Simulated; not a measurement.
# GeMo3: the cost of one run

Computed with an electronic-structure code (DFT PBE, scalar-relativistic, plane waves, PAW, unless a step's input says otherwise).

1 further run of the same task is left out (it didn't finish).

**1. The starting structure**

The structure is cubic, space group Im-3m (No. 229). The conventional cell has a = 5.204 Å, b = 5.204 Å, c = 5.204 Å, α = 90.00°, β = 90.00°, γ = 90.00°. Ge (site symmetry m-3m) has 6 Mo at 2.60 Å as nearest neighbours. Mo (site symmetry 4/mmm) is surrounded by 2 Ge at 2.60 Å and 4 Mo at 2.60 Å.

Coordinates:

```xyz
4
Lattice="-2.6021 2.6021 2.6021 2.6021 -2.6021 2.6021 2.6021 2.6021 -2.6021" Properties=species:S:1:pos:R:3 pbc="T T T"
Ge    0.0000    0.0000    0.0000
Mo    2.6021    0.0000    0.0000
Mo    0.0000    2.6021    0.0000
Mo    0.0000    0.0000    2.6021
```

The cell was relaxed beforehand at this level, from a database cell with other species swapped in; it is a trial structure. At a tolerance of 0.05 Å it has space group Im-3m (No. 229); it has 17.62 Å³/atom, an uncorrected energy of +1.08 eV/atom over the elements.

**2. Static run: bands, density of states and charges**

Contents of input.yaml:

```yaml
crystal:
  lattice:
    - [-2.6021064489, 2.6021064489, 2.6021064489]
    - [2.6021064489, -2.6021064489, 2.6021064489]
    - [2.6021064489, 2.6021064489, -2.6021064489]
  atoms:
    - { symbol: Ge, position: [0.0, 0.0, 0.0] }
    - { symbol: Mo, position: [0.0, 0.5, 0.5] }
    - { symbol: Mo, position: [0.5, 0.0, 0.5] }
    - { symbol: Mo, position: [0.5, 0.5, 0.0] }
basis:
  ecutwfc: 420
kpoints:
  mp_grid: { grid: [12, 12, 12] }
  band_path:
    path:
      - [[0.0, 0.0, 0.0], [0.5, -0.5, 0.5], [0.0, 0.0, 0.5], [0.0, 0.0, 0.0], [0.25, 0.25, 0.25], [0.5, -0.5, 0.5]]
      - [[0.25, 0.25, 0.25], [0.0, 0.0, 0.5]]
    npoints: 14
hamiltonian:
  xc: pbe
scf:
  occupations: { method: gaussian, width: 0.1 }
  n_extra_bands: 10
output:
  forces: true
  stress: true
  eigenvalues: true
  populations: true
  dos: { projected: true, de: 0.02, nscf_kmesh: { grid: [15, 15, 15] } }
  bader: true
  write_density: true
  write_potential: true
  elf: true
  volumetric_format: npy
```

On the command line:

```sh
dft run input.yaml --threads 1 --pin off --max-ram 2560MiB --backend cpu --events-out ev --progress --plain --runs-dir out
```

**Question.** How long does this run take on 1 thread of Intel Xeon 6975P-C (Granite Rapids), shared host, and how much memory does it need?

About 34 s, with a peak of 0.53 GiB.
